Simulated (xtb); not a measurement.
**C2H6AlSe (SMILES [CH3][Al]([CH3])[Se]) at GFN2-xTB**

Aim: a geometry optimisation of C2H6AlSe. 

Program for the calculation: xtb 6.7.1.

3 further runs of the same task are left out: 3 set aside as unsound or not needed.

## Step 1: The molecule

The species is C2H6AlSe (10 atoms), meant as a doublet with charge 0. SMILES: `[CH3][Al]([CH3])[Se]`. The shape comes from a force field and isn't a relaxed structure. The run starts from this shape.

Bond lengths: C1–Al2 1.955 Å, Al2–C3 1.963 Å, Al2–Se4 2.342 Å, C1–H5 1.170 Å, C1–H6 1.144 Å, C1–H7 1.099 Å, C3–H8 1.116 Å, C3–H9 1.133 Å, C3–H10 1.106 Å. Some angles: C1–Al2–C3 119.0°, C1–Al2–Se4 121.4°, C3–Al2–Se4 119.5°, Al2–C1–H5 109.0°, Al2–C1–H6 111.3°, Al2–C1–H7 113.7°, Al2–C3–H8 111.5°, Al2–C3–H9 111.4°, Al2–C3–H10 112.4°, H5–C1–H6 104.6°.

## Step 2: A structure relaxation at GFN2-xTB

mol.xyz

```xyz
10

C     -0.150900     1.498100    -0.790900
Al    -0.476000    -0.371000    -0.319800
C      0.608200    -1.197900     1.092200
Se    -2.067900    -1.658200    -1.456500
H     -0.904100     1.816900    -1.627900
H     -0.382400     2.194200     0.086700
H      0.869400     1.691200    -1.150300
H      0.524300    -0.637600     2.053200
H      1.714600    -1.127000     0.859700
H      0.347800    -2.259900     1.256600
```

The run is started by

```console
$ xtb mol.xyz --gfn 2 --json -u 1 --opt > mol.out 2> xtb.err
```

Log:

```text
* xtb version 6.7.1
[...]
          :  # basis functions                  34          :
[...]
          :  # electrons                        23          :
[...]
          :  Hamiltonian                  GFN2-xTB          :
[...]
          :  net charge                          0          :
          :  unpaired electrons                  1          :
[...]
   *** convergence criteria satisfied after 26 iterations ***
[...]
   *** GEOMETRY OPTIMIZATION CONVERGED AFTER 10 ITERATIONS ***
[...]
   *** convergence criteria satisfied after 3 iterations ***
[...]
         ::                     SUMMARY                     ::
         :::::::::::::::::::::::::::::::::::::::::::::::::::::
         :: total energy             -11.565065739074 Eh    ::
         :: gradient norm              0.000375707243 Eh/a0 ::
         :: HOMO-LUMO gap              4.148736684140 eV    ::
         ::.................................................::
         :: SCC energy               -11.690142628588 Eh    ::
         :: -> isotropic ES            0.030223645545 Eh    ::
         :: -> anisotropic ES          0.000205373909 Eh    ::
         :: -> anisotropic XC         -0.001013561228 Eh    ::
         :: -> dispersion             -0.004777597389 Eh    ::
         :: repulsion energy           0.125076889514 Eh    ::
         :: add. restraining           0.000000000000 Eh    ::
         :: total charge               0.000000000000 e     ::
         :::::::::::::::::::::::::::::::::::::::::::::::::::::
[...]
        12        1.4697           -0.3760420             -10.2326 (HOMO)
        13                         -0.2235787              -6.0839 (LUMO)
[...]
     #   Z          covCN         q      C6AA      α(0)
     1   6 C        3.608    -0.212    25.339     7.271
     2  13 Al       2.515     0.301    96.915    20.215
     3   6 C        3.608    -0.212    25.338     7.271
     4  34 Se       0.840    -0.243   234.534    26.840
     5   1 H        0.924     0.074     2.045     2.236
     6   1 H        0.924     0.055     2.260     2.351
     7   1 H        0.924     0.055     2.260     2.351
     8   1 H        0.924     0.055     2.260     2.351
     9   1 H        0.924     0.055     2.259     2.351
    10   1 H        0.924     0.074     2.044     2.236
[...]
     #   Z sym  total        # sym  WBO       # sym  WBO       # sym  WBO
 ---------------------------------------------------------------------------
     1   6 C    3.896 --     2 Al   1.019     6 H    0.921     7 H    0.921
                             5 H    0.915
     2  13 Al   3.545 --     4 Se   1.076     1 C    1.019     3 C    1.019
     3   6 C    3.895 --     2 Al   1.019     8 H    0.921     9 H    0.921
                            10 H    0.915
     4  34 Se   1.210 --     2 Al   1.076
     5   1 H    0.994 --     1 C    0.915
     6   1 H    0.995 --     1 C    0.921
     7   1 H    0.995 --     1 C    0.921
     8   1 H    0.995 --     3 C    0.921
     9   1 H    0.995 --     3 C    0.921
    10   1 H    0.994 --     3 C    0.915
 ---------------------------------------------------------------------------
[...]
molecular dipole:
                 x           y           z       tot (Debye)
 q only:        0.712       0.567       0.498
   full:        1.086       0.864       0.757       4.018
molecular quadrupole (traceless):
[...]
          | TOTAL ENERGY              -11.565065739074 Eh   |
          | GRADIENT NORM               0.000375707243 Eh/α |
          | HOMO-LUMO GAP               4.148736684140 eV   |
           -------------------------------------------------
[...]
```

Standard error:

```text
normal termination of xtb
```

It took 0.086 s on 1 thread of Intel Xeon Platinum 8375C at 2.90GHz (Ice Lake), shared host.

Steps, from the record of the run:

```
step  energy from the first frame kept (eV)
   0                                 0.0000
   1                                -0.1672
   2                                -0.1847
   3                                -0.1936
   4                                -0.1955
   5                                -0.1964
   6                                -0.1974
   7                                -0.1980
   8                                -0.1983
   9                                -0.1984
```

After the run. Bond lengths: C1–Al2 1.990 Å, Al2–C3 1.990 Å, Al2–Se4 2.322 Å, C1–H5 1.096 Å, C1–H6 1.095 Å, C1–H7 1.095 Å, C3–H8 1.095 Å, C3–H9 1.095 Å, C3–H10 1.096 Å. Some angles: C1–Al2–C3 128.2°, C1–Al2–Se4 116.0°, C3–Al2–Se4 115.8°, Al2–C1–H5 112.8°, Al2–C1–H6 111.5°, Al2–C1–H7 111.4°, Al2–C3–H8 111.5°, Al2–C3–H9 111.4°, Al2–C3–H10 112.8°, H5–C1–H6 107.1°.

## Step 3: Outcome

At GFN2-xTB:

```
                      quantity          value
       total energy at the end   -11.56507 Eh
                 dipole moment         4.02 D
   HOMO energy (partly filled)      -10.23 eV
                   LUMO energy       -6.08 eV
             dispersion energy  -12.54 kJ/mol
mean polarisability (D4 model)     75.5 bohr³
```

What this shows: At the final geometry: Bond lengths: C1–Al2 1.990 Å, Al2–C3 1.990 Å, Al2–Se4 2.322 Å, C1–H5 1.096 Å, C1–H6 1.095 Å, C1–H7 1.095 Å, C3–H8 1.095 Å, C3–H9 1.095 Å, C3–H10 1.096 Å. Some angles: C1–Al2–C3 128.2°, C1–Al2–Se4 116.0°, C3–Al2–Se4 115.8°, Al2–C1–H5 112.8°, Al2–C1–H6 111.5°, Al2–C1–H7 111.4°, Al2–C3–H8 111.5°, Al2–C3–H9 111.4°, Al2–C3–H10 112.8°, H5–C1–H6 107.1°. The optimisation took 10 steps and changed the energy by -0.198 eV.
